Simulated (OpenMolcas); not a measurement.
**InPH4O (SMILES O[PH][InH2]): a chain of runs**

Wanted: a series of 11 runs (HF/def2-SVP, CASSCF(4,4)/def2-SVP, MC-PDFT[tPBE](4,4)/def2-SVP, MC-PDFT[ftBLYP](4,4)/def2-SVP, MC-PDFT[ftPBE](4,4)/def2-SVP, CASPT2[IPEA 0.15](4,4)/def2-SVP, SC-NEVPT2(4,4)/def2-SVP, CASPT2(4,4)/def2-SVP, and more) of H4InOP. 

The results are computed with OpenMolcas 26.06.

1 further run of the same task is left out (it didn't finish).

### Step 1. Starting point

InPH4O has 7 atoms, charge 0, and is taken as a singlet. SMILES: `O[PH][InH2]`. The shape is that of a PBE0-D4/def2-TZVP optimisation. This is one conformer, not always the lowest.

Bond lengths: O1–P2 1.670 Å, P2–In3 2.503 Å, O1–H4 0.960 Å, P2–H5 1.430 Å, In3–H6 1.723 Å, In3–H7 1.728 Å. Angles: O1–P2–In3 100.9°, O1–P2–H5 100.1°, In3–P2–H5 92.3°, P2–O1–H4 109.0°, P2–In3–H6 120.5°, P2–In3–H7 117.4°, H6–In3–H7 122.0°.

### Step 2. A single-point energy at HF/def2-SVP (RICD fitting, core potential) (run 1)

step1.input

```
* H4InOP Hartree-Fock
&GATEWAY
Coord
7
angstrom
O       -1.844500       0.146900       0.079200
P       -0.622800      -0.370000      -0.935500
In       1.396900       0.365900       0.345900
H       -2.634300       0.311800      -0.441900
H       -0.483700      -1.722100      -0.492200
H        1.278200       1.623200       1.518000
H        2.910100      -0.355700      -0.073500
Basis = def2-SVP
Group = NoSym
RICD
&SEWARD
&SCF
PrOrbitals = 0
```

Run with:

```
export MOLCAS_MEM=1860
pymolcas step1.input > step1.log
```

The program printed:

```text
--- Start Module: gateway ---
[...]
--- Stop Module: gateway /rc=_RC_ALL_IS_WELL_ ---
--- Start Module: seward ---
[...]
      Basis functions           78
--- Stop Module: seward /rc=_RC_ALL_IS_WELL_ ---
--- Start Module: scf ---
[...]
       Convergence after  11 Iterations
[...]
::    Total SCF energy                               -606.9410493920
[...]
      Total spin, S                                     0.0000000000
[...]
      Total electronic charge=   48.000000
      Total            charge=   -0.000000
[...]
      Dipole Moment (debye):
      Origin of the operator (angstrom)=    0.6799    0.1976    0.0756
                   X= -1.0124E-01               Y= -1.1035E-01               Z= -5.3305E-01           Total=  5.5368E-01
      Quadrupole Moment (debye*angstrom):
[...]
--- Stop Module: scf /rc=_RC_ALL_IS_WELL_ ---
[...]
```

It took 1.7 s on 1 thread of Intel Xeon 6975P-C (Granite Rapids), shared host; peak memory 0.082 GiB.

### Step 3. The excited states at CASSCF(4,4)/def2-SVP (RICD fitting, core potential, 3 states averaged) (run 2)

step2.input

```
&GATEWAY
Coord
7
angstrom
O       -1.844500       0.146900       0.079200
P       -0.622800      -0.370000      -0.935500
In       1.396900       0.365900       0.345900
H       -2.634300       0.311800      -0.441900
H       -0.483700      -1.722100      -0.492200
H        1.278200       1.623200       1.518000
H        2.910100      -0.355700      -0.073500
Basis
def2-SVP
Group
NoSym
RICD
&SEWARD
&RASSCF
FileOrb
$CurrDir/step1.ScfOrb
Spin
1
Nactel
4 0 0
Inactive
22
Ras2
4
CIRoot
3 3 1
OrbListing
Nothing
```

Run with:

```
export MOLCAS_MEM=1860
pymolcas step2.input > step2.log
```

The program printed:

```text
[...]
      Basis functions           78
[...]
      Number of active orbitals                  4
[...]
      Spin quantum number                      0.0
[...]
      Active orbitals                            4
[...]
      Number of CSFs                            20
[...]
      Number of root(s) required                 3
[...]
      Convergence after 25 iterations
[...]
      printout of CI-coefficients larger than  0.05 for root  1
      energy=    -606.945198
      conf/sym  1111     Coeff  Weight
             1  2200  -0.97292 0.94657
             2  2ud0  -0.10473 0.01097
             3  2u0d  -0.13087 0.01713
             4  u2d0  -0.10720 0.01149
             8  2002   0.07282 0.00530
[...]
      Natural orbitals and occupation numbers for root  1
      sym 1:   1.993061   1.973947   0.004209   0.028783
      Natural orbitals and occupation numbers for root  2
      sym 1:   1.986511   1.175662   0.824514   0.013313
      Natural orbitals and occupation numbers for root  3
      sym 1:   1.073194   1.944643   0.941359   0.040803
      ************************************************************************************************************************
      *                                                    Final results                                                     *
[...]
::    RASSCF root number  1 Total energy:   -606.94519806
::    RASSCF root number  2 Total energy:   -606.80145558
::    RASSCF root number  3 Total energy:   -606.72610219
[...]
      Total electronic charge=   48.000000
      Total            charge=   -0.000000
[...]
      Dipole Moment (debye):
      Origin of the operator (angstrom)=    0.6799    0.1976    0.0756
                   X= -5.4530E+00               Y= -1.9492E+00               Z= -3.9480E+00           Total=  7.0086E+00
      Quadrupole Moment (debye*angstrom):
[...]
```

It took 3.6 s on 1 thread of Intel Xeon 6975P-C (Granite Rapids), shared host; peak memory 0.083 GiB.

The roots found:

```tsv
excited state	energy (eV)
1	3.911
2	5.962
```

Runs 3 to 10 aren't shown in full; the table further down has their settings and results.

### Step 4. A geometry optimisation at CASSCF(4,4)/def2-SVP (RICD fitting, core potential) (run 11)

step11.inp

```
&GATEWAY
  COORD
  7
  angstrom
  O       -1.844500       0.146900       0.079200
  P       -0.622800      -0.370000      -0.935500
  In       1.396900       0.365900       0.345900
  H       -2.634300       0.311800      -0.441900
  H       -0.483700      -1.722100      -0.492200
  H        1.278200       1.623200       1.518000
  H        2.910100      -0.355700      -0.073500
  BASIS = def2-SVP
  GROUP = NoSym
  RICD
>>> COPY $CurrDir/step2.RasOrb $Project.RasOrb
>>> EXPORT MOLCAS_MAXITER=40
>>> Do While

&SEWARD

&RASSCF
  FILEORB = $Project.RasOrb
  SPIN = 1
  NACTEL = 4 0 0
  INACTIVE = 22
  RAS2 = 4
  ORBLISTING = Nothing

&SLAPAF
>>> EndDo
```

Run with:

```
export MOLCAS_MEM=1860
pymolcas step11.inp > step11.log
```

The program printed:

```text
--- Start Module: gateway ---
[...]
--- Stop Module: gateway /rc=_RC_ALL_IS_WELL_ ---
[...]
      Basis functions           78
[...]
      Number of active orbitals                  4
[...]
      Spin quantum number                      0.0
[...]
      Active orbitals                            4
[...]
      Number of CSFs                            20
[...]
      Number of root(s) required                 1
[...]
      Convergence after 20 iterations
[...]
      printout of CI-coefficients larger than  0.05 for root  1
      energy=    -606.966360
      conf/sym  1111     Coeff  Weight
             1  2200  -0.98846 0.97704
             8  2002   0.05509 0.00304
            12  0220   0.07400 0.00548
            14  0202   0.09185 0.00844
            15  uudd  -0.06877 0.00473
      Natural orbitals and occupation numbers for root  1
      sym 1:   1.966361   1.987514   0.017300   0.028825
      ************************************************************************************************************************
      *                                                    Final results                                                     *
[...]
::    RASSCF root number  1 Total energy:   -606.96636041
[...]
--- Start Module: slapaf ---
[...]
--- Start Module: last_energy ---
[...]
      Convergence after  4 iterations
[...]
      Natural orbitals and occupation numbers for root  1
      sym 1:   1.965746   1.987687   0.017251   0.029315
      ************************************************************************************************************************
      *                                                    Final results                                                     *
[...]
::    RASSCF root number  1 Total energy:   -606.96726946
[...]
      Total electronic charge=   48.000000
      Total            charge=   -0.000000
[...]
```

Run time: 78 s. Hardware: 1 thread of Intel Xeon 6975P-C (Granite Rapids), shared host; peak memory 0.083 GiB.

Steps, from the record of the run:

```tsv
step	energy from the first frame kept (eV)	largest force (eV/Å)
0	0.0000	1.0041
2	-0.0190	0.2436
4	-0.0223	0.1135
6	-0.0226	0.0621
8	-0.0229	0.0606
10	-0.0233	0.0493
12	-0.0235	0.0635
14	-0.0238	0.0562
16	-0.0241	0.0259
18	-0.0242	0.0197
20	-0.0243	0.0361
22	-0.0245	0.0283
24	-0.0247	0.0236
26	-0.0247	0.0166
28	-0.0247	0.0167
30	-0.0247	0.0073
31	-0.0247	0.0037
```

After the run. Bond lengths: O1–P2 1.672 Å, P2–In3 2.549 Å, O1–H4 0.945 Å, P2–H5 1.424 Å, In3–H6 1.736 Å, In3–H7 1.743 Å. Angles: O1–P2–In3 99.3°, O1–P2–H5 100.3°, In3–P2–H5 92.7°, P2–O1–H4 111.3°, P2–In3–H6 119.9°, P2–In3–H7 118.2°, H6–In3–H7 121.7°.

### Step 5. All runs side by side

```tsv
run	level	task	active rule	partner	energy (Eh)	dipole moment (D) of the reference	wall time
1	HF/def2-SVP (RICD fitting, core potential)	energy	–	base	-606.941049	0.55	1.7 s
2	CASSCF(4,4)/def2-SVP (RICD fitting, core potential, 3 states averaged)	excited	frontier window	base	-606.945198	0.39	3.6 s
3	MC-PDFT[tPBE](4,4)/def2-SVP (RICD fitting, core potential, 3 states averaged)	excited	frontier window	In3–H6 2.58 Å	-608.585145	1.64	5.7 s
4	MC-PDFT[ftBLYP](4,4)/def2-SVP (RICD fitting, core potential, hybrid share 0.25, 3 states averaged)	excited	frontier window	base	-608.454942	–	3.6 s
5	MC-PDFT[ftPBE](4,4)/def2-SVP (RICD fitting, core potential, hybrid share 0.25, 3 states averaged)	excited	frontier window	base	-608.326350	0.39	3.6 s
6	CASPT2[IPEA 0.15](4,4)/def2-SVP (RICD fitting, core potential, ipea shift 0.15 Eh, pt2 variant MS, 3 states averaged)	excited	frontier window	base	-607.354412	0.39	4.8 s
7	SC-NEVPT2(4,4)/def2-SVP (RICD fitting, core potential, pt2 variant QD-SC-NEVPT2, 3 states averaged)	excited	frontier window	base	-607.354049	0.39	3 s
8	CASPT2(4,4)/def2-SVP (RICD fitting, core potential, casscf thresholds set, ipea shift 0.25 Eh, pt2 variant SS, 3 states averaged)	excited	frontier window	base	-607.353593	0.39	4.5 s
9	RASSCF(4,8)/def2-SVP (RICD fitting, core potential, 3 states averaged)	excited	frontier window	base	not converged	–	38 s
10	CASSCF(4,4)/def2-SVP (RICD fitting, core potential, root 3, 3 states averaged)	gradient	frontier window	base	-606.726102	–	4.2 s
11	CASSCF(4,4)/def2-SVP (RICD fitting, core potential)	optimise	frontier window	base	-606.967269	0.68	78 s
```

### Step 6. Outcome

| quantity | value |
| --- | --- |
| run 11, CASSCF(4,4)/def2-SVP: total energy at the end | -606.96727 Eh |
| run 11, CASSCF(4,4)/def2-SVP: dipole moment (CASSCF density) | 0.68 D |

All runs together took 2.5 min, the longest 78 s. 1 of the 11 runs did not end normally.
